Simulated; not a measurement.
# OF2: a trial structure relaxed

Where does OF2 go from the start given, Cu2Sb type (P4/nmm, No. 129)?

Method: DFT PBE, scalar-relativistic, plane waves, PAW.

1 further run of the same task is left out (set aside as unsound or not needed).

### 1 The system as given

It takes space group P4/nmm (No. 129, tetragonal). Conventional cell: a = 3.721 Å, b = 3.721 Å, c = 5.678 Å, α = 90.00°, β = 90.00°, γ = 90.00°. Around O (site symmetry 4mm) lie 9 F at 2.44 to 2.64 Å. F (site symmetry -4m2) is surrounded by 8 F at 2.41 to 2.63 Å and 4 O at 2.52 Å. F (site symmetry 4mm) has 4 F at 2.41 Å and 5 O at 2.44 to 2.64 Å as nearest neighbours.

As a file:

```cif
data_structure
_symmetry_space_group_name_H-M 'P 1'
_symmetry_Int_Tables_number 1
_cell_length_a 3.7210
_cell_length_b 3.7210
_cell_length_c 5.6775
_cell_angle_alpha 90.000
_cell_angle_beta 90.000
_cell_angle_gamma 90.000
_cell_volume 78.61
loop_
_atom_site_label
_atom_site_type_symbol
_atom_site_fract_x
_atom_site_fract_y
_atom_site_fract_z
_atom_site_occupancy
O1 O 0.00000 0.50000 0.70000 1
O2 O 0.50000 0.00000 0.30000 1
F1 F 0.00000 0.00000 0.00000 1
F2 F 0.50000 0.50000 0.00000 1
F3 F 0.00000 0.50000 0.27000 1
F4 F 0.50000 0.00000 0.73000 1
```

### 2 Quick check of gap, pressure and forces

input.yaml reads:

```yaml
crystal:
  lattice:
    - [3.7210121718, 0.0, 0.0]
    - [0.0, 3.7210121718, 0.0]
    - [0.0, 0.0, 5.6775263374]
  atoms:
    - { symbol: O, position: [0.0, 0.5, 0.7] }
    - { symbol: O, position: [0.5, 0.0, 0.3] }
    - { symbol: F, position: [0.0, 0.0, 0.0] }
    - { symbol: F, position: [0.5, 0.5, 0.0] }
    - { symbol: F, position: [0.0, 0.5, 0.27] }
    - { symbol: F, position: [0.5, 0.0, 0.73] }
basis:
  ecutwfc: 420
kpoints:
  mp_grid: { grid: [6, 6, 4] }
hamiltonian:
  xc: pbe
scf:
  occupations: { method: gaussian, width: 0.1 }
  lower_state_search: "off"
output:
  forces: true
  stress: true
  eigenvalues: true
```

Started as:

```
$ dft run input.yaml --threads 1 --pin off --max-ram 2560MiB --backend cpu --events-out ev --progress --plain --runs-dir out
```

Standard output (excerpt; [...] marks lines left out):

```text
[...]
SCF converged after 8 iterations
Free energy (F): -4341.716718 eV
[...]
E sigma→0 (E₀):  -4341.667807 eV
Entropy (-TS):   -0.097822 eV (-16.304 meV/atom)
Fermi energy:    -2.372426 eV
[...]
--- Forces (eV/Å), atoms counted from 1 ---
  atom   1  O      0.00000000     0.00000000     0.45028155
  atom   2  O      0.00000000     0.00000000    -0.45028155
  atom   3  F      0.00000000     0.00000000    -0.00000000
  atom   4  F      0.00000000     0.00000000     0.00000000
  atom   5  F      0.00000000     0.00000000     1.27050181
  atom   6  F      0.00000000     0.00000000    -1.27050181
[...]
--- Stress (GPa, compression-positive) ---
       -7.274764       0.000000       0.000000
        0.000000      -7.274764       0.000000
        0.000000       0.000000     -13.846596
  P = ⅓ Tr σ = -9.4654 GPa (-94.654 kbar)
--- Band table (eV; the first three rows and the last of 30) ---
  k-point 0: bands = ["-23.2700", "-22.5018", "-22.1152", "-22.0358", "-18.0653", "-18.0206", "-5.2577", "-5.2577", "-4.6202", "-4.4849", "-3.9742", "-3.9742", "-3.9064", "-3.4497", "-3.1733", "-3.1733", "-3.1161", "-3.1161", "-2.3618", "-2.3037", "-2.3037", "-2.0361", "-2.0361", [...]
[...]
```

It took 2.8 s on 1 thread of Arm Neoverse V2, shared host; peak memory 0.32 GiB.

From the probe: pressure -9.5 GPa, largest force 1.27 eV/Å, gap on this mesh none (metal). With stress or forces this large, a rough relaxation on a coarse mesh goes ahead of the careful one.

### 3 Coarse relaxation

input.yaml reads:

```yaml
crystal:
  lattice:
    - [3.7210121718, 0.0, 0.0]
    - [0.0, 3.7210121718, 0.0]
    - [0.0, 0.0, 5.6775263374]
  atoms:
    - { symbol: O, position: [0.0, 0.5, 0.7], spin: 2.37 }
    - { symbol: O, position: [0.5, 0.0, 0.3], spin: 2.37 }
    - { symbol: F, position: [0.0, 0.0, 0.0], spin: 1.01 }
    - { symbol: F, position: [0.5, 0.5, 0.0], spin: 1.01 }
    - { symbol: F, position: [0.0, 0.5, 0.27], spin: 0.92 }
    - { symbol: F, position: [0.5, 0.0, 0.73], spin: 0.92 }
basis:
  ecutwfc: 420
kpoints:
  mp_grid: { grid: [6, 6, 4] }
hamiltonian:
  xc: pbe
scf:
  occupations: { method: gaussian, width: 0.1 }
  lower_state_search: "off"
output:
  forces: true
  stress: true
  eigenvalues: true
  populations: true
magnetization:
  spin_polarized: true
relax:
  adjacent_minimum: "off"
  f_tol: 0.04
  max_steps: 70
  cell: { stress_tol: 0.4 }
```

Started as:

```
$ dft run input.yaml --threads 1 --pin off --max-ram 2560MiB --backend cpu --events-out ev --progress --plain --runs-dir out
```

Standard output:

```text
Warning: RAYON_NUM_THREADS=1 ignored (pool sized by the plan → 1); use --threads N
Engine: dft, aarch64-unknown-linux-gnu
Pseudopotentials: kind: paw
Pseudopotential: O, paw, valence charge 6, recommended cutoff 420 eV (normal), O.paw
Pseudopotential: F, paw, valence charge 7, recommended cutoff 420 eV (normal), F.paw
Functional definition: PBE
  parameter kappa = 0.804
  parameter beta = 0.06672455060314922
  exchange = pbe_x(kappa = kappa, mu = beta*pi^2/3)
  correlation = pbe_c(beta = beta)
Crystal: 6 atoms, lattice volume = 78.611 Å³
Basis set: ecut = 420 eV, 1523 PW (Γ), exchange–correlation on 50×50×80 points (8 copies of the dense FFT grid, shifted against one another)
Bands: 31, of which v1, the nominal top of the filled ones, is band 20 counted from 1 (19 counted from 0)
Symmetry: 16 space group operations
Space group: P4/nmm (ITA 129), of the structure as read, at distance tolerance 4.3e-5 Å
Magnetic group: BNS 129.411 (UNI 1071), of the structure as read, at distance tolerance 4.3e-5 Å
k-points: 30 of 144
Non-local potential: O, projectors of the file, l = 0: 2, l = 1: 2, l = 2: 1
Non-local potential: F, projectors of the file, l = 0: 2, l = 1: 2, l = 2: 1
PAW form: soft (Blöchl's): semilocal exchange-correlation on the pseudo side does not see the compensation charge
PAW one-centre angular grid: O, 110 points (default); XC on 64 Gauss nodes
PAW one-centre angular grid: F, 110 points (default); XC on 64 Gauss nodes
Starting moments: Σ|m| = 8.6 μB on 6 of 6 sites
Initial wavefunctions: pseudopotential atomic-orbital guess
Functional: x = pbe(κ = 0.804, μ = 0.2195149727645171), c = pbe(β = 0.06672455060314922)
SCF iter   1: F=—  HF=-4346.906221 eV  |F-HF|=—  |Δ(HF+E_count)|=         —  Δρ=8.69e-2 (↑1.92e-2 ↓8.69e-2)  dr2=1.09e1  dr2_m=9.82e-1  M=8.000 μB ∫|m|=8.016 μB  β_m=0.30  ethr=3.10e-3  ⟨swp⟩=5.9  Hψ=7296  notcnv=0  defer=1
preconditioner: auto → Kerker (q_TF=auto, 2.438 Å⁻¹)  [metal: Δε(μ)=0.003 eV  Ē_g=18.598 eV  σ=0.100 eV  W_gap=0.02  n_scr=20 (ndim 8)  ℏωp=26.5 eV  f_vac=0.096  D(μ)=8.48/eV (n_scr^D=122)]
spin=Collinear: Kerker preconditioning applied to the charge; magnetization (m = ρ↑ − ρ↓) channel mixes plain (no charge-response kernel on spin).
SCF iter   2: F=—  HF=-4345.344146 eV  |F-HF|=—  |Δ(HF+E_count)|=    1.56e0  Δρ=4.88e-2 (↑1.42e-2 ↓4.88e-2)  dr2=3.14e0  dr2_m=4.43e-1  M=8.000 μB ∫|m|=8.018 μB  β_m=0.30  ethr=3.10e-3  ⟨swp⟩=2.5  Hψ=3607  notcnv=0  defer=223
SCF iter   3: F=—  HF=-4345.285214 eV  |F-HF|=—  |Δ(HF+E_count)|=   5.89e-2  Δρ=4.49e-2 (↑1.35e-2 ↓4.49e-2)  dr2=1.85e0  dr2_m=3.43e-1  M=8.000 μB ∫|m|=8.023 μB  β_m=0.30  ethr=3.10e-3  ⟨swp⟩=2.4  Hψ=2423  notcnv=0  defer=223
SCF iter   4: F=—  HF=-4345.179104 eV  |F-HF|=—  |Δ(HF+E_count)|=   1.06e-1  Δρ=1.76e-2 (↑1.12e-2 ↓1.76e-2)  dr2=1.70e-1  dr2_m=7.69e-2  M=8.000 μB ∫|m|=8.024 μB  β_m=0.30  ethr=3.10e-3  ⟨swp⟩=1.9  Hψ=2486  notcnv=0  defer=222
SCF iter   5: F=—  HF=-4345.283025 eV  |F-HF|=—  |Δ(HF+E_count)|=   1.04e-1  Δρ=3.25e-2 (↑1.12e-2 ↓3.25e-2)  dr2=1.64e0  dr2_m=1.58e-1  M=8.000 μB ∫|m|=8.027 μB  β_m=0.30  ethr=4.25e-4  ⟨swp⟩=2.0  Hψ=3261  notcnv=0  defer=228
SCF iter   6: F=—  HF=-4345.158671 eV  |F-HF|=—  |Δ(HF+E_count)|=   1.24e-1  Δρ=1.50e-2 (↑9.11e-3 ↓1.50e-2)  dr2=1.12e-1  dr2_m=9.08e-2  M=8.000 μB ∫|m|=8.031 μB  β_m=0.30  ethr=4.25e-4  ⟨swp⟩=2.8  Hψ=3364  notcnv=0  defer=228
SCF iter   7: F=—  HF=-4345.300226 eV  |F-HF|=—  |Δ(HF+E_count)|=   1.42e-1  Δρ=2.51e-2 (↑9.19e-3 ↓2.51e-2)  dr2=1.21e0  dr2_m=5.88e-2  M=8.000 μB ∫|m|=8.031 μB  β_m=0.30  ethr=2.80e-4  ⟨swp⟩=2.1  Hψ=3090  notcnv=0  defer=228
SCF iter   8: F=—  HF=-4345.163381 eV  |F-HF|=—  |Δ(HF+E_count)|=   1.37e-1  Δρ=8.15e-3 (↑8.15e-3 ↓7.11e-3)  dr2=6.18e-2  dr2_m=3.12e-2  M=8.000 μB ∫|m|=8.034 μB  β_m=0.30  ethr=2.80e-4  ⟨swp⟩=2.8  Hψ=3227  notcnv=0  defer=227
SCF iter   9: F=—  HF=-4345.172603 eV  |F-HF|=—  |Δ(HF+E_count)|=   9.22e-3  Δρ=6.99e-3 (↑6.99e-3 ↓5.53e-3)  dr2=8.93e-2  dr2_m=1.30e-2  M=8.000 μB ∫|m|=8.035 μB  β_m=0.30  ethr=1.55e-4  ⟨swp⟩=1.0  Hψ=1700  notcnv=0  defer=227
Mixer restart at iter 9: flushing history
spin-set hold released at iteration 9 (site moments contracting): the magnetisation degrees of freedom join the quasi-Newton model from the next iteration; the mixer history was flushed
SCF iter  10: F=—  HF=-4345.174715 eV  |F-HF|=—  |Δ(HF+E_count)|=   2.11e-3  Δρ=1.32e-2 (↑4.47e-3 ↓1.32e-2)  dr2=8.64e-2  dr2_m=5.11e-2  M=8.000 μB ∫|m|=8.040 μB  β_m=0.24  ethr=1.55e-4  ⟨swp⟩=1.5  Hψ=1718  notcnv=0  defer=227
SCF iter  11: F=—  HF=-4345.172418 eV  |F-HF|=—  |Δ(HF+E_count)|=   2.30e-3  Δρ=6.24e-3 (↑4.32e-3 ↓6.24e-3)  dr2=4.91e-3  dr2_m=1.95e-2  M=8.000 μB ∫|m|=8.039 μB  β_m=0.50  ethr=1.55e-4  ⟨swp⟩=1.0  Hψ=1792  notcnv=0  defer=227
SCF iter  12: F=—  HF=-4345.177718 eV  |F-HF|=—  |Δ(HF+E_count)|=   5.30e-3  Δρ=6.43e-3 (↑2.71e-3 ↓6.43e-3)  dr2=2.20e-2  dr2_m=1.29e-2  M=8.000 μB ∫|m|=8.041 μB  β_m=0.28  ethr=1.23e-5  ⟨swp⟩=2.2  Hψ=2607  notcnv=0  defer=227
SCF iter  13: F=—  HF=-4345.178694 eV  |F-HF|=—  |Δ(HF+E_count)|=   9.76e-4  Δρ=1.48e-3 (↑1.48e-3 ↓1.35e-3)  dr2=3.16e-4  dr2_m=1.31e-3  M=8.000 μB ∫|m|=8.043 μB  β_m=0.66  ethr=1.23e-5  ⟨swp⟩=1.6  Hψ=2321  notcnv=0  defer=227
SCF iter  14: F=—  HF=-4345.179367 eV  |F-HF|=—  |Δ(HF+E_count)|=   6.73e-4  Δρ=2.54e-4 (↑9.31e-5 ↓2.54e-4)  dr2=5.58e-5  dr2_m=1.14e-5  M=8.000 μB ∫|m|=8.044 μB  β_m=0.83  ethr=7.89e-7  ⟨swp⟩=2.0  Hψ=2873  notcnv=0  defer=227
SCF iter  15: F=—  HF=-4345.178975 eV  |F-HF|=—  |Δ(HF+E_count)|=   3.92e-4  Δρ=1.50e-4 (↑4.24e-5 ↓1.50e-4)  dr2=2.56e-5  dr2_m=4.17e-6  M=8.000 μB ∫|m|=8.044 μB  β_m=0.91  ethr=1.40e-7  ⟨swp⟩=2.0  Hψ=2646  notcnv=0  defer=227
SCF iter  16: F=—  HF=-4345.178981 eV  |F-HF|=—  |Δ(HF+E_count)|=   6.60e-6  Δρ=5.54e-5 (↑2.44e-5 ↓5.54e-5)  dr2=7.08e-6  dr2_m=4.97e-7  M=8.000 μB ∫|m|=8.044 μB  β_m=0.86  ethr=6.39e-8  ⟨swp⟩=2.4  Hψ=2630  notcnv=0  defer=227
SCF iter  17: F=—  HF=-4345.178981 eV  |F-HF|=—  |Δ(HF+E_count)|=   2.08e-7  Δρ=3.06e-5 (↑7.45e-6 ↓3.06e-5)  dr2=1.86e-6  dr2_m=1.42e-7  M=8.000 μB ∫|m|=8.044 μB  β_m=0.90  ethr=1.77e-8  ⟨swp⟩=1.0  Hψ=1633  notcnv=0  defer=227
SCF iter  18: F=—  HF=-4345.178981 eV  |F-HF|=—  |Δ(HF+E_count)|=   1.31e-8  Δρ=1.91e-5 (↑3.67e-6 ↓1.91e-5)  dr2=5.48e-7  dr2_m=6.11e-8  M=8.000 μB ∫|m|=8.044 μB  β_m=0.89  ethr=4.66e-9  ⟨swp⟩=1.0  Hψ=1633  notcnv=0  defer=227
SCF iter  19: F=-4345.178981 eV  HF=-4345.178981 eV  |F-HF|=1.53e-8  |Δ(HF+E_count)|=   9.81e-9  Δρ=4.78e-6 (↑1.48e-6 ↓4.78e-6)  dr2=2.64e-8  dr2_m=4.08e-9  M=8.000 μB ∫|m|=8.044 μB  ethr=2.50e-10  ⟨swp⟩=7.7  Hψ=7511  notcnv=0
SCF 1 converged in 19 iterations: F = -4345.178981 eV  dr2 = 2.64e-8
relax step   1: F+E_penalty+E_count = -4345.17898118 eV  Δ(F+E_penalty+E_count) = +0.000e0 eV  max|allowed force component| = 7.175e-1 eV/Å  Δτ_max = 0.0000 Å  P = -2.640 GPa  Ω = 78.611 Å³  (19 SCF iters, dr2 threshold 1.00e-7 eV, accepted)
[... from here on, the SCF cycles and remarks between the steps are left out, and one step in 2 is shown ...]
relax step   2: F+E_penalty+E_count = -4345.54250273 eV  Δ(F+E_penalty+E_count) = -3.635e-1 eV  max|allowed force component| = 6.036e-1 eV/Å  Δτ_max = 0.1911 Å  P = -0.503 GPa  Ω = 73.552 Å³  energy of the carried Pulay correction = +3.382e-2 eV  (12 SCF iters, dr2 threshold 6.00e-7 eV, accepted)
relax step   4: F+E_penalty+E_count = -4345.74853700 eV  Δ(F+E_penalty+E_count) = -4.675e-2 eV  max|allowed force component| = 1.943e-1 eV/Å  Δτ_max = 0.0928 Å  P = -0.062 GPa  Ω = 74.198 Å³  energy of the carried Pulay correction = +2.938e-2 eV  (12 SCF iters, dr2 threshold 6.00e-7 eV, accepted)
relax step   6: F+E_penalty+E_count = -4345.84468580 eV  Δ(F+E_penalty+E_count) = -1.755e-2 eV  max|allowed force component| = 1.173e-1 eV/Å  Δτ_max = 0.1077 Å  P = -0.266 GPa  Ω = 73.788 Å³  energy of the carried Pulay correction = +3.220e-2 eV  (9 SCF iters, dr2 threshold 6.00e-7 eV, accepted)
relax step   8: F+E_penalty+E_count = -4345.91059369 eV  Δ(F+E_penalty+E_count) = -4.997e-2 eV  max|allowed force component| = 2.796e-1 eV/Å  Δτ_max = 0.1992 Å  P = -0.658 GPa  Ω = 71.624 Å³  energy of the carried Pulay correction = +4.732e-2 eV  (13 SCF iters, dr2 threshold 6.00e-7 eV, accepted)
relax step  10: F+E_penalty+E_count = -4346.09424327 eV  Δ(F+E_penalty+E_count) = -1.293e-1 eV  max|allowed force component| = 2.086e-1 eV/Å  Δτ_max = 0.1820 Å  P = +2.484 GPa  Ω = 65.284 Å³  energy of the carried Pulay correction = +9.424e-2 eV  (11 SCF iters, dr2 threshold 6.00e-7 eV, accepted)
relax step  12: F+E_penalty+E_count = -4346.13256169 eV  Δ(F+E_penalty+E_count) = +6.428e-3 eV  max|allowed force component| = 8.168e-2 eV/Å  Δτ_max = 0.0388 Å  P = -0.537 GPa  Ω = 69.910 Å³  energy of the carried Pulay correction = +5.961e-2 eV  (9 SCF iters, dr2 threshold 6.00e-7 eV, accepted)
relax step  14: F+E_penalty+E_count = -4346.14163392 eV  Δ(F+E_penalty+E_count) = -3.091e-3 eV  max|allowed force component| = 5.340e-2 eV/Å  Δτ_max = 0.0281 Å  P = +0.111 GPa  Ω = 68.892 Å³  energy of the carried Pulay correction = +6.704e-2 eV  (12 SCF iters, dr2 threshold 6.00e-7 eV, accepted)
relax step  16: F+E_penalty+E_count = -4346.18949133 eV  Δ(F+E_penalty+E_count) = -4.979e-2 eV  max|allowed force component| = 1.399e-2 eV/Å  Δτ_max = 0.0000 Å  P = +0.709 GPa  Ω = 69.275 Å³  stress off target by 3.60e0 GPa  SCF on the basis re-selected at this cell (its energy is not comparable with the rows above)  (10 SCF iters)
relax step  18: F+E_penalty+E_count = -4346.25250875 eV  Δ(F+E_penalty+E_count) = +7.714e-3 eV  max|allowed force component| = 5.729e-2 eV/Å  Δτ_max = 0.0417 Å  P = -1.196 GPa  Ω = 71.669 Å³  energy of the carried Pulay correction = -1.772e-2 eV  (12 SCF iters, dr2 threshold 6.00e-7 eV, accepted)
relax step  20: F+E_penalty+E_count = -4346.31592204 eV  Δ(F+E_penalty+E_count) = -4.755e-2 eV  max|allowed force component| = 8.588e-3 eV/Å  Δτ_max = 0.0000 Å  P = +1.071 GPa  Ω = 70.284 Å³  stress off target by 3.07e0 GPa  SCF on the basis re-selected at this cell (its energy is not comparable with the rows above)  (10 SCF iters)
relax step  22: F+E_penalty+E_count = -4346.32976197 eV  Δ(F+E_penalty+E_count) = +1.750e-2 eV  max|allowed force component| = 1.677e-1 eV/Å  Δτ_max = 0.0245 Å  P = -0.845 GPa  Ω = 72.532 Å³  energy of the carried Pulay correction = -1.706e-2 eV  (11 SCF iters, dr2 threshold 6.00e-7 eV, rejected (line search))
relax step  24: F+E_penalty+E_count = -4346.34707316 eV  Δ(F+E_penalty+E_count) = -6.435e-3 eV  max|allowed force component| = 7.828e-3 eV/Å  Δτ_max = 0.0225 Å  P = +0.040 GPa  Ω = 71.843 Å³  energy of the carried Pulay correction = -1.204e-2 eV  (9 SCF iters, dr2 threshold 6.00e-7 eV, accepted)
relax step  26: F+E_penalty+E_count = -4346.37842586 eV  Δ(F+E_penalty+E_count) = +8.660e-4 eV  max|allowed force component| = 1.226e-2 eV/Å  Δτ_max = 0.0369 Å  P = +0.375 GPa  Ω = 73.750 Å³  energy of the carried Pulay correction = -1.556e-2 eV  (8 SCF iters, dr2 threshold 6.00e-7 eV, accepted)
relax step  28: F+E_penalty+E_count = -4346.40281987 eV  Δ(F+E_penalty+E_count) = -3.310e-2 eV  max|allowed force component| = 1.179e-2 eV/Å  Δτ_max = 0.0000 Å  P = +0.324 GPa  Ω = 74.881 Å³  stress off target by 9.95e-1 GPa  SCF on the basis re-selected at this cell (its energy is not comparable with the rows above)  (9 SCF iters)
relax step  30: F+E_penalty+E_count = -4346.40966094 eV  Δ(F+E_penalty+E_count) = -1.159e-2 eV  max|allowed force component| = 7.048e-3 eV/Å  Δτ_max = 0.0000 Å  P = +0.177 GPa  Ω = 76.135 Å³  stress off target by 5.73e-1 GPa  SCF on the basis re-selected at this cell (its energy is not comparable with the rows above)  (9 SCF iters)
relax step  32: F+E_penalty+E_count = -4346.41375585 eV  Δ(F+E_penalty+E_count) = -1.125e-2 eV  max|allowed force component| = 3.895e-3 eV/Å  Δτ_max = 0.0000 Å  P = +0.106 GPa  Ω = 77.471 Å³  stress off target by 4.19e-1 GPa  SCF on the basis re-selected at this cell (its energy is not comparable with the rows above)  (9 SCF iters)
relax step  34: F+E_penalty+E_count = -4346.41537556 eV  Δ(F+E_penalty+E_count) = -6.860e-3 eV  max|allowed force component| = 1.184e-2 eV/Å  Δτ_max = 0.0000 Å  P = +0.047 GPa  Ω = 78.367 Å³  stress off target by 1.81e-1 GPa  SCF on the basis re-selected at this cell (its energy is not comparable with the rows above)  (9 SCF iters)
[... 1 line left out ...]
SCF converged after 9 iterations
Magnetization: 7.7624 μB (23.8812 up, 16.1188 down)
Absolute magnetization: 7.8015 μB (∫|ρ↑−ρ↓|, with the PAW one-centre terms)
Spin contamination: 0.0226 ħ² per cell (⟨S²⟩ above its minimum at these occupations)
Per-site moments (μB) at R_I (Å): [(1.9826683411100166, 0.8326731530542343), (1.9826683411100188, 0.8326731530542352), (0.9420060484076074, 0.9271164789839585), (0.9420060484076072, 0.9271164789839585), (0.7191265289409465, 0.8326731530542343), (0.7191265289409466, 0.8326731530542352)]
Free energy (F): -4346.415376 eV
Harris-Foulkes:  -4346.415376 eV  (|F-HF|=3.91e-10)
Internal energy: -4346.399170 eV  (E = F + TS)
E sigma→0 (E₀):  -4346.407273 eV
Entropy (-TS):   -0.016205 eV (-2.701 meV/atom)
Fermi energy:    -1.990425 eV
--- Per-component energies (eV) ---
  E_band       = -359.406203
  E_kinetic    = 1129.793343
  E_local      = -3188.624074  (includes V_loc(G=0)·N_el)
  E_nonlocal   = 397.393469
  E_hartree    = 1102.418408
  E_xc         = -450.892328
  E_vxc        = -575.912044  (∫ρ·V_xc dr)
  E_paw        = -1110.504640  (= ΣΔE_a)
  E_vpaw       = -326.905780  (= ΣTr[D̂ρ^β])
  E_aug_tail   = 0.012310  (compensation charges beyond the density's cutoff)
  E_ewald      = -2225.995659
  E_smearing   = -0.016205  (= −TS)
  E_closure    = -0.000000  (closes the sum)
  Σ components = -4346.415376   (vs F -4346.415376, Δ=0.00e0)
--- Forces (eV/Å), atoms counted from 1 ---
  atom   1  O      0.00000000     0.00000000    -0.01183638
  atom   2  O      0.00000000     0.00000000     0.01183638
  atom   3  F      0.00000000     0.00000000    -0.00000000
  atom   4  F      0.00000000     0.00000000     0.00000000
  atom   5  F      0.00000000     0.00000000     0.01000855
  atom   6  F      0.00000000     0.00000000    -0.01000855
  max |Σ_I F_I| component: 0.00e0 eV/Å
--- Stress (GPa, compression-positive) ---
       -0.020011       0.000000       0.000000
        0.000000      -0.020011       0.000000
        0.000000       0.000000       0.180642
  P = ⅓ Tr σ = 0.0469 GPa (0.469 kbar)
--- Band table (eV; the first three rows and the last of 60) ---
[... 4 lines left out ...]
--- Relaxed structure (27 steps of the walk, 26 accepted, 7 SCFs on fresh bases) ---
  F+E_penalty+E_count = -4346.41537556 eV   max|allowed force component| = 1.184e-2 eV/Å   (the final SCF, on the basis selected at the relaxed cell)
  cell:  # Å, volume = 78.3672 Å³
    - [3.1785229054029207, -9.207579792759893e-34, 0.0]
    - [2.09049309844137e-33, 3.178522905402921, 0.0]
    - [0.0, 0.0, 7.756820675904093]
  atoms:
    - { symbol: O, position: [-1.2686831149543567e-35, 0.49999999999999994, 0.6300285357402561] }
    - { symbol: O, position: [0.49999999999999994, 2.996063411909148e-35, 0.3699714642597434] }
    - { symbol: F, position: [-2.771390246730975e-34, -5.117695832236209e-36, 1.0184737582806871e-19] }
    - { symbol: F, position: [0.49999999999999994, 0.49999999999999994, 1.0184737582806871e-19] }
    - { symbol: F, position: [3.2101220968426813e-34, 0.49999999999999994, 0.36979284543579993] }
    - { symbol: F, position: [0.49999999999999994, -7.239328252563269e-35, 0.6302071545641998] }
--- Löwdin populations: 6 sites ---
  site symbol       q [e]    m [muB]
     0      O      5.7397     2.1937
     1      O      5.7397     2.1937
     2      F      7.0468     0.9508
     3      F      7.0468     0.9508
     4      F      7.1951     0.7287
     5      F      7.1951     0.7287
  spilling = 0.000919 (of n_electrons = 40.000000)
```

Wall time 5.5 min (1 thread of Arm Neoverse V2, shared host); peak memory 0.38 GiB.

The steps of the relaxation:

| step | E - E(step 1) (eV/cell) | largest force component (eV/Å) | pressure (GPa) | volume (Å³) |
| --- | --- | --- | --- | --- |
| 1 | 0.0000 | 0.7175 | -2.64 | 78.61 |
| 2 | -0.3635 | 0.6036 | -0.50 | 73.55 |
| 3 | -0.5228 | 0.1469 | 1.20 | 72.47 |
| 4 | -0.5696 | 0.1943 | -0.06 | 74.20 |
| 5 | -0.6482 | 0.0465 | 0.20 | 74.26 |
| 6 | -0.6657 | 0.1173 | -0.27 | 73.79 |
| 7 | -0.6816 | 0.0991 | -0.16 | 73.51 |
| 8 | -0.7316 | 0.2796 | -0.66 | 71.62 |
| 9 | -0.7859 | 0.3285 | 0.46 | 69.04 |
| 10 | -0.9153 | 0.2086 | 2.48 | 65.28 |
| 11 | -0.9600 | 0.0449 | 0.00 | 68.47 |
| 12 | -0.9536 | 0.0817 | -0.54 | 69.91 |
| 13 | -0.9596 | 0.1219 | 0.45 | 69.15 |
| 14 | -0.9627 | 0.0534 | 0.11 | 68.89 |
| 15 | -0.9607 | 0.0038 | 0.02 | 69.27 |
| 16 | -1.0105 | 0.0140 | 0.71 | 69.27 |
| 17 | -1.0812 | 0.0834 | 1.27 | 68.70 |
| 18 | -1.0735 | 0.0573 | -1.20 | 71.67 |
| 19 | -1.0894 | 0.0133 | 0.11 | 70.28 |
| 20 | -1.1369 | 0.0086 | 1.07 | 70.28 |
| 21 | -1.1683 | 0.1046 | 1.19 | 70.78 |
| 22 | -1.1508 | 0.1677 | -0.85 | 72.53 |
| 23 | -1.1617 | 0.0372 | -0.39 | 72.49 |
| 24 | -1.1681 | 0.0078 | 0.04 | 71.84 |
| 25 | -1.2003 | 0.0075 | 0.74 | 71.84 |
| 26 | -1.1994 | 0.0123 | 0.37 | 73.75 |
| 27 | -1.1907 | 0.0115 | 0.04 | 74.88 |
| 28 | -1.2238 | 0.0118 | 0.32 | 74.88 |
| 29 | -1.2191 | 0.0075 | 0.09 | 76.14 |
| 30 | -1.2307 | 0.0070 | 0.18 | 76.14 |
| 31 | -1.2235 | 0.0034 | 0.02 | 77.47 |
| 32 | -1.2348 | 0.0039 | 0.11 | 77.47 |
| 33 | -1.2295 | 0.0120 | -0.01 | 78.37 |
| 34 | -1.2364 | 0.0118 | 0.05 | 78.37 |

Step 1 is the start. Steps 16, 20, 25, 28, 30, 32, 34 each repeat the geometry before them on a plane-wave basis chosen anew, so the energy can jump there without any move. Step 22 was tried and not accepted. The walk judges its steps with a correction for the finite basis (Pulay term) that this column leaves out, so accepted steps can climb here and lower ones be refused.

|  | before | after | change |
| --- | --- | --- | --- |
| a (Å) | 3.721 | 3.179 | -14.6 % |
| b (Å) | 3.721 | 3.179 | -14.6 % |
| c (Å) | 5.678 | 7.757 | +36.6 % |
| volume (Å³/atom) | 13.10 | 13.06 | -0.3 % |
| shortest distance (Å) | 2.411 | 2.019 | -16.3 % |
| space group (0.01 Å) | P4/nmm | P4/nmm | same |

Forces and stress were held to the start's 16 operations: a distortion of lower symmetry was not tested.

Site by site:

```csv
atom,moment in the atom's sphere (μB),Löwdin electrons
O1,1.98,5.74
O2,1.98,5.74
F3,0.94,7.05
F4,0.94,7.05
F5,0.72,7.20
F6,0.72,7.20
```

[end of part 1 of 3]
